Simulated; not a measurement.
# Ac: a line through a two-coordinate scan

One line of a two-coordinate grid on Ac (Fm-3m, No. 225; 1 atom in the cell): volume per atom is varied, at c/a of the conventional cell = 0.680.

Program: an electronic-structure code. Level of theory: DFT PBE, scalar-relativistic, plane waves, PAW. These are calculated values, not measurements.

29 further runs of the same task are left out: 1 that didn't finish, 28 set aside as unsound or not needed.

## (1) The structure to begin with

It takes space group Fm-3m (No. 225, cubic). The conventional cell has a = 5.667 Å, b = 5.667 Å, c = 5.667 Å, α = 90.00°, β = 90.00°, γ = 90.00°. Ac (site symmetry m-3m) is surrounded by 12 Ac at 4.01 Å.

Coordinates:

```
CELL_PARAMETERS angstrom
0.00000 2.83369 2.83369
2.83369 0.00000 2.83369
2.83369 2.83369 0.00000
ATOMIC_POSITIONS crystal
Ac 0.00000 0.00000 0.00000
```

It is the result of an earlier relaxation at this level (volume 45.51 Å³/atom; gap on the mesh: none (metal)).

## (2) What is varied

The energy is mapped over volume and the cell's shape.

The axes are (1) volume per atom: 7 values from 41.87 to 49.15 Å³; (2) c/a of the conventional cell: 9 values from 0.629 to 1.167.

Nothing else is relaxed (symmetry fixes all fractional coordinates). Energies count from the relaxed crystal. Points are written as (first, second).

## (3) Grid point (41.87 Å³, 0.680)

Input file input.yaml:

```yaml
crystal:
  lattice:
    - [0.0, 3.1345475256, 2.1305519532]
    - [3.1345475256, 0.0, 2.1305519532]
    - [3.1345475256, 3.1345475256, 0.0]
  atoms:
    - { symbol: Ac, position: [0.0, 0.0, 0.0] }
basis:
  ecutwfc: 600
  ecutrho_ratio: 5
kpoints:
  mp_grid: { grid: [16, 16, 16] }
hamiltonian:
  xc: pbe
scf:
  occupations: { method: gaussian, width: 0.15 }
output:
  forces: true
  stress: true
  eigenvalues: true
```

Started as:

```sh
$ dft run input.yaml --threads 2 --pin off --max-ram 5120MiB --backend cpu --events-out ev --progress --plain --runs-dir out
```

What it wrote (excerpt; [...] marks lines left out):

```text
Warning: RAYON_NUM_THREADS=2 ignored (pool sized by the plan → 2); use --threads N
[...]
Pseudopotentials: kind: paw
Pseudopotential: Ac, paw, valence charge 21, recommended cutoff 590 eV (normal), Ac.paw
Functional definition: PBE
[...]
Crystal: 1 atoms, lattice volume = 41.867 Å³
Basis set: ecut = 600 eV, 1417 PW (Γ), exchange–correlation on 72×72×80 points (8 copies of the dense FFT grid, shifted against one another)
Bands: 15, of which v1, the nominal top of the filled ones, is band 11 counted from 1 (10 counted from 0)
Symmetry: 16 space group operations
Space group: I4/mmm (ITA 139), of the structure as read, at distance tolerance 3.5e-5 Å
k-points: 349 of 4096
[...]
SCF iter   1: F=—  HF=-16034.470094 eV  |F-HF|=—  |Δ(HF+E_count)|=         —  Δρ=9.71e-3  dr2=6.44e-2  ethr=3.10e-3  ⟨swp⟩=7.6  Hψ=34857  notcnv=0
[...]
SCF iter   6: F=-16034.444510 eV  HF=-16034.444510 eV  |F-HF|=1.00e-8  |Δ(HF+E_count)|=   1.13e-8  Δρ=6.85e-6  dr2=1.17e-8  ethr=4.76e-10  ⟨swp⟩=9.2  Hψ=33521  notcnv=0
[...]
SCF converged after 6 iterations
Free energy (F): -16034.444510 eV
[...]
E sigma→0 (E₀):  -16034.428170 eV
Entropy (-TS):   -0.032680 eV (-32.680 meV/atom)
Fermi energy:    13.731126 eV
[...]
--- Forces (eV/Å), atoms counted from 1 ---
  atom   1  Ac     0.00000000     0.00000000     0.00000000
[...]
--- Stress (GPa, compression-positive) ---
        3.297607       0.000000       0.000000
        0.000000       3.297607       0.000000
        0.000000       0.000000       1.440074
  P = ⅓ Tr σ = 2.6784 GPa (26.784 kbar)
--- Band table (eV; the first three rows and the last of 349) ---
  k-point 0: bands = ["-60.9028", "-60.9028", "-60.8988", "-60.8952", "-60.8932", "-21.7664", "-0.7636", "-0.7636", "-0.7574", "9.4635", "15.0837", "15.4939", "15.4939", "16.8427", "16.8427"]
[...]
```

Wall time 8.4 s (2 threads of Arm Neoverse V2, shared host); peak memory 0.62 GiB.

Energy on the map's scale: 149 meV/atom.

## (4) The run at (43.08 Å³, 0.680)

Changes to input.yaml since step 3:

```diff
@@ -2,5 +2,5 @@
   lattice:
-    - [0.0, 3.1345475256, 2.1305519532]
-    - [3.1345475256, 0.0, 2.1305519532]
-    - [3.1345475256, 3.1345475256, 0.0]
+    - [0.0, 3.164556374, 2.1509489674]
+    - [3.164556374, 0.0, 2.1509489674]
+    - [3.164556374, 3.164556374, 0.0]
   atoms:
```

Started as:

```sh
$ dft run input.yaml --threads 2 --pin off --max-ram 5120MiB --backend cpu --events-out ev --progress --plain --runs-dir out
```

What it wrote (excerpt; [...] marks lines left out):

```text
[...]
SCF converged after 6 iterations
Free energy (F): -16034.461319 eV
[...]
E sigma→0 (E₀):  -16034.444669 eV
Entropy (-TS):   -0.033299 eV (-33.299 meV/atom)
Fermi energy:    13.307578 eV
[...]
--- Forces (eV/Å), atoms counted from 1 ---
  atom   1  Ac     0.00000000     0.00000000     0.00000000
[...]
--- Stress (GPa, compression-positive) ---
        2.347533       0.000000       0.000000
        0.000000       2.347533      -0.000000
        0.000000      -0.000000       0.629606
  P = ⅓ Tr σ = 1.7749 GPa (17.749 kbar)
--- Band table (eV; the first three rows and the last of 349) ---
  k-point 0: bands = ["-61.3973", "-61.3973", "-61.3935", "-61.3899", "-61.3881", "-22.2365", "-1.2834", "-1.2834", "-1.2777", "9.0540", "14.6341", "15.0321", "15.0321", "16.4312", "16.4312"]
[...]
```

Run time: 8.5 s. Hardware: 2 threads of Arm Neoverse V2, shared host; peak memory 0.64 GiB.

That is 132 meV/atom from the zero.

## (5) Point (44.29 Å³, 0.680)

Changes to input.yaml since step 4:

```diff
@@ -2,5 +2,5 @@
   lattice:
-    - [0.0, 3.164556374, 2.1509489674]
-    - [3.164556374, 0.0, 2.1509489674]
-    - [3.164556374, 3.164556374, 0.0]
+    - [0.0, 3.1939825953, 2.17094997]
+    - [3.1939825953, 0.0, 2.17094997]
+    - [3.1939825953, 3.1939825953, 0.0]
   atoms:
```

Started as:

```sh
$ dft run input.yaml --threads 2 --pin off --max-ram 5120MiB --backend cpu --events-out ev --progress --plain --runs-dir out
```

What it wrote (excerpt; [...] marks lines left out):

```text
Warning: RAYON_NUM_THREADS=2 ignored (pool sized by the plan → 2); use --threads N
[...]
Pseudopotentials: kind: paw
Pseudopotential: Ac, paw, valence charge 21, recommended cutoff 590 eV (normal), Ac.paw
Functional definition: PBE
[...]
Crystal: 1 atoms, lattice volume = 44.294 Å³
Basis set: ecut = 600 eV, 1481 PW (Γ), exchange–correlation on 72×72×90 points (8 copies of the dense FFT grid, shifted against one another)
Bands: 15, of which v1, the nominal top of the filled ones, is band 11 counted from 1 (10 counted from 0)
Symmetry: 16 space group operations
Space group: I4/mmm (ITA 139), of the structure as read, at distance tolerance 3.5e-5 Å
k-points: 349 of 4096
[...]
SCF iter   1: F=—  HF=-16034.492784 eV  |F-HF|=—  |Δ(HF+E_count)|=         —  Δρ=8.87e-3  dr2=5.90e-2  ethr=3.10e-3  ⟨swp⟩=7.6  Hψ=34979  notcnv=0
[...]
SCF iter   6: F=-16034.471638 eV  HF=-16034.471638 eV  |F-HF|=8.59e-9  |Δ(HF+E_count)|=   9.31e-9  Δρ=6.18e-6  dr2=1.05e-8  ethr=4.76e-10  ⟨swp⟩=9.2  Hψ=33255  notcnv=0
[...]
SCF converged after 6 iterations
Free energy (F): -16034.471638 eV
[...]
E sigma→0 (E₀):  -16034.454777 eV
Entropy (-TS):   -0.033724 eV (-33.724 meV/atom)
Fermi energy:    12.906542 eV
[...]
--- Forces (eV/Å), atoms counted from 1 ---
  atom   1  Ac    -0.00000000     0.00000000     0.00000000
[...]
--- Stress (GPa, compression-positive) ---
        1.493209       0.000000       0.000000
        0.000000       1.493209       0.000000
        0.000000       0.000000      -0.088672
  P = ⅓ Tr σ = 0.9659 GPa (9.659 kbar)
--- Band table (eV; the first three rows and the last of 349) ---
  k-point 0: bands = ["-61.8683", "-61.8683", "-61.8646", "-61.8610", "-61.8594", "-22.6856", "-1.7766", "-1.7766", "-1.7713", "8.6701", "14.2076", "14.5942", "14.5942", "16.0392", "16.0392"]
[...]
```

Run time: 9 s. Hardware: 2 threads of Arm Neoverse V2, shared host; peak memory 0.65 GiB.

On the map this point reads 122 meV/atom.

## (6) The run at (45.51 Å³, 0.680)

Changes to input.yaml since step 5:

```diff
@@ -2,5 +2,5 @@
   lattice:
-    - [0.0, 3.1939825953, 2.17094997]
-    - [3.1939825953, 0.0, 2.17094997]
-    - [3.1939825953, 3.1939825953, 0.0]
+    - [0.0, 3.2228981749, 2.1906038895]
+    - [3.2228981749, 0.0, 2.1906038895]
+    - [3.2228981749, 3.2228981749, 0.0]
   atoms:
```

Started as:

```sh
$ dft run input.yaml --threads 2 --pin off --max-ram 5120MiB --backend cpu --events-out ev --progress --plain --runs-dir out
```

What it wrote (excerpt; [...] marks lines left out):

```text
[...]
SCF converged after 6 iterations
Free energy (F): -16034.476156 eV
[...]
E sigma→0 (E₀):  -16034.459134 eV
Entropy (-TS):   -0.034044 eV (-34.044 meV/atom)
Fermi energy:    12.525661 eV
[...]
--- Forces (eV/Å), atoms counted from 1 ---
  atom   1  Ac    -0.00000000     0.00000000     0.00000000
[...]
--- Stress (GPa, compression-positive) ---
        0.725509       0.000000       0.000000
        0.000000       0.725509       0.000000
        0.000000       0.000000      -0.731774
  P = ⅓ Tr σ = 0.2397 GPa (2.397 kbar)
--- Band table (eV; the first three rows and the last of 349) ---
  k-point 0: bands = ["-62.3182", "-62.3182", "-62.3146", "-62.3111", "-62.3095", "-23.1159", "-2.2460", "-2.2460", "-2.2411", "8.3089", "13.8019", "14.1775", "14.1775", "15.6645", "15.6645"]
[...]
```

It took 9.2 s on 2 threads of Arm Neoverse V2, shared host; peak memory 0.66 GiB.

That is 117 meV/atom from the zero.

## (7) The run at (46.72 Å³, 0.680)

Input file input.yaml:

```yaml
crystal:
  lattice:
    - [0.0, 3.2512843584, 2.2098979784]
    - [3.2512843584, 0.0, 2.2098979784]
    - [3.2512843584, 3.2512843584, 0.0]
  atoms:
    - { symbol: Ac, position: [0.0, 0.0, 0.0] }
basis:
  ecutwfc: 600
  ecutrho_ratio: 5
kpoints:
  mp_grid: { grid: [16, 16, 16] }
hamiltonian:
  xc: pbe
scf:
  occupations: { method: gaussian, width: 0.15 }
output:
  forces: true
  stress: true
  eigenvalues: true
  write_density: true
  write_potential: true
  elf: true
  volumetric_format: npy
```

Started as:

```sh
$ dft run input.yaml --threads 2 --pin off --max-ram 5120MiB --backend cpu --events-out ev --progress --plain --runs-dir out
```

What it wrote (excerpt; [...] marks lines left out):

```text
Warning: RAYON_NUM_THREADS=2 ignored (pool sized by the plan → 2); use --threads N
[...]
Pseudopotentials: kind: paw
Pseudopotential: Ac, paw, valence charge 21, recommended cutoff 590 eV (normal), Ac.paw
Functional definition: PBE
[...]
Crystal: 1 atoms, lattice volume = 46.721 Å³
Basis set: ecut = 600 eV, 1545 PW (Γ), exchange–correlation on 72×72×90 points (8 copies of the dense FFT grid, shifted against one another)
Bands: 15, of which v1, the nominal top of the filled ones, is band 11 counted from 1 (10 counted from 0)
Symmetry: 16 space group operations
Space group: I4/mmm (ITA 139), of the structure as read, at distance tolerance 3.6e-5 Å
k-points: 349 of 4096
[...]
SCF iter   1: F=—  HF=-16034.493212 eV  |F-HF|=—  |Δ(HF+E_count)|=         —  Δρ=8.30e-3  dr2=5.63e-2  ethr=3.10e-3  ⟨swp⟩=7.8  Hψ=35215  notcnv=0
[...]
SCF iter   6: F=-16034.475464 eV  HF=-16034.475464 eV  |F-HF|=7.43e-9  |Δ(HF+E_count)|=   3.15e-8  Δρ=5.71e-6  dr2=1.04e-8  ethr=4.76e-10  ⟨swp⟩=13.0  Hψ=46747  notcnv=0
[...]
SCF converged after 6 iterations
Free energy (F): -16034.475464 eV
[...]
E sigma→0 (E₀):  -16034.458289 eV
Entropy (-TS):   -0.034351 eV (-34.351 meV/atom)
Fermi energy:    12.163930 eV
[...]
--- Forces (eV/Å), atoms counted from 1 ---
  atom   1  Ac     0.00000000     0.00000000     0.00000000
[...]
--- Stress (GPa, compression-positive) ---
        0.038237       0.000000       0.000000
        0.000000       0.038237       0.000000
        0.000000       0.000000      -1.308432
  P = ⅓ Tr σ = -0.4107 GPa (-4.107 kbar)
--- Band table (eV; the first three rows and the last of 349) ---
  k-point 0: bands = ["-62.7478", "-62.7478", "-62.7444", "-62.7409", "-62.7394", "-23.5280", "-2.6927", "-2.6927", "-2.6882", "7.9690", "13.4159", "13.7811", "13.7811", "15.3066", "15.3066"]
[...]
```

Wall time 13 s (2 threads of Arm Neoverse V2, shared host); peak memory 0.66 GiB.

Axes a, b and c in the maps are those of this run's conventional cell (a, b, c = 4.598, 4.598, 4.420 Å).

Density in a lattice plane of the grid's cell (edges 4.60 and 4.42 Å, at 0.000 of the third edge), which holds Ac.

Values in e/Å³, 12 rows by 12 columns:
```
11.82  7.31  1.66  0.42  0.13  0.08  0.07  0.08  0.13  0.42  1.66  7.31
 2.78  1.77  0.71  0.24  0.10  0.07  0.07  0.07  0.10  0.24  0.71  1.77
 0.67  0.52  0.26  0.13  0.08  0.07  0.07  0.07  0.08  0.13  0.26  0.52
 0.18  0.16  0.11  0.08  0.06  0.07  0.07  0.07  0.06  0.08  0.11  0.16
 0.09  0.09  0.08  0.07  0.07  0.06  0.07  0.06  0.07  0.07  0.08  0.09
 0.08  0.08  0.07  0.07  0.07  0.07  0.09  0.07  0.07  0.07  0.07  0.08
 0.09  0.09  0.08  0.07  0.07  0.06  0.07  0.06  0.07  0.07  0.08  0.09
 0.18  0.16  0.11  0.08  0.06  0.07  0.07  0.07  0.06  0.08  0.11  0.16
 0.67  0.52  0.26  0.13  0.08  0.07  0.07  0.07  0.08  0.13  0.26  0.52
 2.78  1.77  0.71  0.24  0.10  0.07  0.07  0.07  0.10  0.24  0.71  1.77
11.82  7.31  1.66  0.42  0.13  0.08  0.07  0.08  0.13  0.42  1.66  7.31
45.53 11.77  2.26  0.56  0.15  0.09  0.09  0.09  0.15  0.56  2.26 11.77
```
Columns run along the first of these edges and rows up along the second, over one cell in 12 and 12 even steps from the bottom left corner. Atoms in the plane (fractional): Ac at (0.00, 0.00).

ELF in the same plane.

Values, 12 rows by 12 columns:
```
0.06 0.33 0.68 0.53 0.20 0.28 0.42 0.28 0.20 0.53 0.68 0.33
0.60 0.66 0.64 0.33 0.17 0.31 0.43 0.31 0.17 0.33 0.64 0.66
0.60 0.55 0.36 0.18 0.22 0.37 0.44 0.37 0.22 0.18 0.36 0.55
0.27 0.24 0.19 0.23 0.33 0.41 0.43 0.41 0.33 0.23 0.19 0.24
0.23 0.25 0.31 0.39 0.44 0.43 0.42 0.43 0.44 0.39 0.31 0.25
0.33 0.36 0.43 0.48 0.47 0.43 0.41 0.43 0.47 0.48 0.43 0.36
0.23 0.25 0.31 0.39 0.44 0.43 0.42 0.43 0.44 0.39 0.31 0.25
0.27 0.24 0.19 0.23 0.33 0.41 0.43 0.41 0.33 0.23 0.19 0.24
0.60 0.55 0.36 0.18 0.22 0.37 0.44 0.37 0.22 0.18 0.36 0.55
0.60 0.66 0.64 0.33 0.17 0.31 0.43 0.31 0.17 0.33 0.64 0.66
0.06 0.33 0.68 0.53 0.20 0.28 0.42 0.28 0.20 0.53 0.68 0.33
0.01 0.06 0.65 0.59 0.22 0.27 0.41 0.27 0.22 0.59 0.65 0.06
```
Columns run along the first of these edges and rows up along the second, over one cell in 12 and 12 even steps from the bottom left corner. Atoms in the plane (fractional): Ac at (0.00, 0.00).

Both are smooth fields of the valence electrons: close to the nuclei they are not physical.

Maxima of ELF outside the ion cores: 0.49 between the atoms, 2.5 Å from Ac.

That is 118 meV/atom from the zero.

## (8) Grid point (47.94 Å³, 0.680)

Input file input.yaml:

```yaml
crystal:
  lattice:
    - [0.0, 3.279204405, 2.2288752341]
    - [3.279204405, 0.0, 2.2288752341]
    - [3.279204405, 3.279204405, 0.0]
  atoms:
    - { symbol: Ac, position: [0.0, 0.0, 0.0] }
basis:
  ecutwfc: 600
  ecutrho_ratio: 5
kpoints:
  mp_grid: { grid: [16, 16, 16] }
hamiltonian:
  xc: pbe
scf:
  occupations: { method: gaussian, width: 0.15 }
output:
  forces: true
  stress: true
  eigenvalues: true
```

Started as:

```sh
$ dft run input.yaml --threads 2 --pin off --max-ram 5120MiB --backend cpu --events-out ev --progress --plain --runs-dir out
```

What it wrote (excerpt; [...] marks lines left out):

```text
Warning: RAYON_NUM_THREADS=2 ignored (pool sized by the plan → 2); use --threads N
[...]
Pseudopotentials: kind: paw
Pseudopotential: Ac, paw, valence charge 21, recommended cutoff 590 eV (normal), Ac.paw
Functional definition: PBE
[...]
Crystal: 1 atoms, lattice volume = 47.935 Å³
Basis set: ecut = 600 eV, 1569 PW (Γ), exchange–correlation on 72×72×90 points (8 copies of the dense FFT grid, shifted against one another)
Bands: 15, of which v1, the nominal top of the filled ones, is band 11 counted from 1 (10 counted from 0)
Symmetry: 16 space group operations
Space group: I4/mmm (ITA 139), of the structure as read, at distance tolerance 3.6e-5 Å
k-points: 349 of 4096
[...]
SCF iter   1: F=—  HF=-16034.486463 eV  |F-HF|=—  |Δ(HF+E_count)|=         —  Δρ=8.08e-3  dr2=5.58e-2  ethr=3.10e-3  ⟨swp⟩=7.8  Hψ=35312  notcnv=0
[...]
SCF iter   6: F=-16034.470105 eV  HF=-16034.470105 eV  |F-HF|=8.59e-9  |Δ(HF+E_count)|=   8.59e-9  Δρ=5.85e-6  dr2=1.06e-8  ethr=4.76e-10  ⟨swp⟩=9.5  Hψ=33619  notcnv=0
[...]
SCF converged after 6 iterations
Free energy (F): -16034.470105 eV
[...]
E sigma→0 (E₀):  -16034.452748 eV
Entropy (-TS):   -0.034713 eV (-34.713 meV/atom)
Fermi energy:    11.819397 eV
[...]
--- Forces (eV/Å), atoms counted from 1 ---
  atom   1  Ac     0.00000000     0.00000000     0.00000000
[...]
--- Stress (GPa, compression-positive) ---
       -0.576622       0.000000       0.000000
        0.000000      -0.576622       0.000000
        0.000000       0.000000      -1.825943
  P = ⅓ Tr σ = -0.9931 GPa (-9.931 kbar)
--- Band table (eV; the first three rows and the last of 349) ---
  k-point 0: bands = ["-63.1593", "-63.1593", "-63.1560", "-63.1524", "-63.1510", "-23.9236", "-3.1192", "-3.1192", "-3.1150", "7.6480", "13.0476", "13.4029", "13.4029", "14.9638", "14.9638"]
[...]
```

It took 9.9 s on 2 threads of Arm Neoverse V2, shared host; peak memory 0.68 GiB.

Energy on the map's scale: 123 meV/atom.

## (9) The run at (49.15 Å³, 0.680)

Changes to input.yaml since step 8:

```diff
@@ -2,5 +2,5 @@
   lattice:
-    - [0.0, 3.279204405, 2.2288752341]
-    - [3.279204405, 0.0, 2.2288752341]
-    - [3.279204405, 3.279204405, 0.0]
+    - [0.0, 3.3066569414, 2.2475347231]
+    - [3.3066569414, 0.0, 2.2475347231]
+    - [3.3066569414, 3.3066569414, 0.0]
   atoms:
```

Started as:

```sh
$ dft run input.yaml --threads 2 --pin off --max-ram 5120MiB --backend cpu --events-out ev --progress --plain --runs-dir out
```

What it wrote (excerpt; [...] marks lines left out):

```text
[...]
SCF converged after 6 iterations
Free energy (F): -16034.460573 eV
[...]
E sigma→0 (E₀):  -16034.442992 eV
Entropy (-TS):   -0.035161 eV (-35.161 meV/atom)
Fermi energy:    11.491039 eV
[...]
--- Forces (eV/Å), atoms counted from 1 ---
  atom   1  Ac     0.00000000     0.00000000    -0.00000000
[...]
--- Stress (GPa, compression-positive) ---
       -1.125252       0.000000       0.000000
        0.000000      -1.125252       0.000000
        0.000000       0.000000      -2.289013
  P = ⅓ Tr σ = -1.5132 GPa (-15.132 kbar)
--- Band table (eV; the first three rows and the last of 349) ---
  k-point 0: bands = ["-63.5533", "-63.5533", "-63.5502", "-63.5466", "-63.5453", "-24.3035", "-3.5264", "-3.5264", "-3.5225", "7.3446", "12.6961", "13.0419", "13.0419", "14.6352", "14.6352"]
[...]
```

Wall time 10 s (2 threads of Arm Neoverse V2, shared host); peak memory 0.69 GiB.

Energy on the map's scale: 133 meV/atom.

## (10) What came out

```
volume per atom (Å³)  step  energy (meV/atom)  slope (meV/atom per Å³)  pressure (GPa)
               41.87     3                149                    −16.7            2.68
               43.08     4                132                    −11.1            1.77
               44.29     5                122                     −6.0            0.97
               45.51     6                117                     −1.5            0.24
               46.72     7                118                      2.6           −0.41
               47.94     8                123                      6.2           −0.99
               49.15     9                133                      9.4           −1.51
```

Energies count from the relaxed crystal. Slopes come from the forces (and the stress, where the cell changes), not from differences of energies.

Along the line the energy is lowest at 45.51 Å³, 117 meV/atom from the zero. A fit to energies and slopes at the lowest point and its two neighbours puts the minimum at 45.938 Å³, with a curvature of about 3.4 meV/atom per (Å³)². V·d²E/dV² there is about 25 GPa, a bulk modulus under this line's constraint. The highest point computed, at 41.87 Å³, lies 32 meV/atom above the lowest. This is one cut through a surface in two coordinates; the map's lowest point lies off it. Spin-orbit coupling is left out for Ac.
